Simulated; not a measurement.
# CH6Sn (built from SMILES [CH3][SnH3]): search for a transition state

Wanted: the transition state of a 1,2-elimination (form H2–H4 and break Sn1–H2, C3–H4). The guess is relaxed with those distances held, a saddle search follows, and vibrations and two downhill relaxations check it.

The runs use an electronic-structure code, Gaussian basis; PBE0-D4, def2-SVP first, then def2-TZVP.

31 further runs of the same task are left out: 31 set aside as unsound or not needed.

## Step 1: The system as given

The guess: 8 atoms, charge 0, spin multiplicity 1.

Atoms are counted from 1 here; the program's logs count them from 0.

Bond lengths: Sn1–C3 2.535 Å, Sn1–H5 1.823 Å, Sn1–H6 1.829 Å, H2–C3 1.116 Å, C3–H7 1.073 Å, C3–H8 1.073 Å. Angles: C3–Sn1–H5 85.5°, C3–Sn1–H6 85.1°, H5–Sn1–H6 86.8°, Sn1–C3–H2 62.4°, Sn1–C3–H7 113.7°, Sn1–C3–H8 113.0°, H2–C3–H7 119.2°, H2–C3–H8 119.6°, H7–C3–H8 116.5°.

As a file:

```xyz
8
CH6Sn
Sn   -0.6275    1.6254    0.4281
H    -0.1290   -0.5358    0.0680
C     0.8487   -0.2633   -0.3971
H     0.1823   -1.4522   -0.1511
H    -1.9665    0.7827   -0.4785
H    -1.0093    0.5070    1.8238
H     1.7507   -0.3846    0.1715
H     0.9506   -0.2791   -1.4647
```

Distances that are to change: H2–H4 0.99 Å, Sn1–H2 2.25 Å, C3–H4 1.38 Å.

## Step 2: Relaxing the guess with the reacting distances held

hold/in.yaml

```yaml
crystal:
  periodic: [false, false, false]
  atoms:
    - {symbol: Sn, position_ang: [-0.627500, 1.625400, 0.428100]}
    - {symbol: H, position_ang: [-0.129000, -0.535800, 0.068000]}
    - {symbol: C, position_ang: [0.848700, -0.263300, -0.397100]}
    - {symbol: H, position_ang: [0.182300, -1.452200, -0.151100]}
    - {symbol: H, position_ang: [-1.966500, 0.782700, -0.478500]}
    - {symbol: H, position_ang: [-1.009300, 0.507000, 1.823800]}
    - {symbol: H, position_ang: [1.750700, -0.384600, 0.171500]}
    - {symbol: H, position_ang: [0.950600, -0.279100, -1.464700]}
basis:
  gaussian: {orbitals: def2-SVP}
hamiltonian: {xc: pbe0, dispersion: d4}
relax: {f_tol: 0.08, max_steps: 120, escape_saddle: false, constraints: [{distance: [1, 3]}, {distance: [0, 1]}, {distance: [2, 3]}]}
```

The command line of these runs was not kept.

After this run come: Saddle search in the small basis; Saddle search in triple zeta; Checking the order of the point; Relaxing after a step of 0.30 Å one way along the mode; Relaxing after a step of 0.30 Å the other way along the mode.

**Question.** What will these runs give? Wanted: imaginary mode; barrier from the start side; barrier from the end side; energy of the step; pairs that change; zero-point energy at the saddle.

The runs gave:

| quantity | value |
| --- | --- |
| imaginary mode | 866i cm⁻¹ |
| barrier from the start side | 302.2 kJ/mol |
| barrier from the end side | 93.0 kJ/mol |
| energy of the step | +209.2 kJ/mol |
| pairs that change | Sn1–C3 formed, H2–H4 formed, H2–C3 broken, C3–H4 broken |
| zero-point energy at the saddle | 1.376 eV |

What this shows: One imaginary mode, 866i cm⁻¹, makes this a first-order saddle. The two relaxations don't end on the planned structures: the search found another step. At PBE0-D4/def2-TZVP the electronic barrier is 302.2 kJ/mol, about 122 kT at 298 K, and the step runs 209.2 kJ/mol uphill. The ends are the nearest minima, not always the lowest complexes.

Time and hardware: 135 of the runs behind this (inputs of 2 to 8 atoms) took 0.1 to 60 s of wall time each (median 1.6 s), on 2 threads (processor not recorded). Of these: PBE0-D4/def2-TZVP relaxation (4 runs, 2 to 6 atoms), 0.15 to 6.5 s each; PBE0-D4/def2-SVP (8 atoms), 8 s; PBE0-D4/def2-TZVP (2 runs, 8 atoms), 16 to 26 s each; PBE0-D4/def2-TZVP vibrational analysis (7 runs, 2 to 8 atoms), 0.2 to 60 s each. This isn't a like-for-like benchmark. The program was a development build.
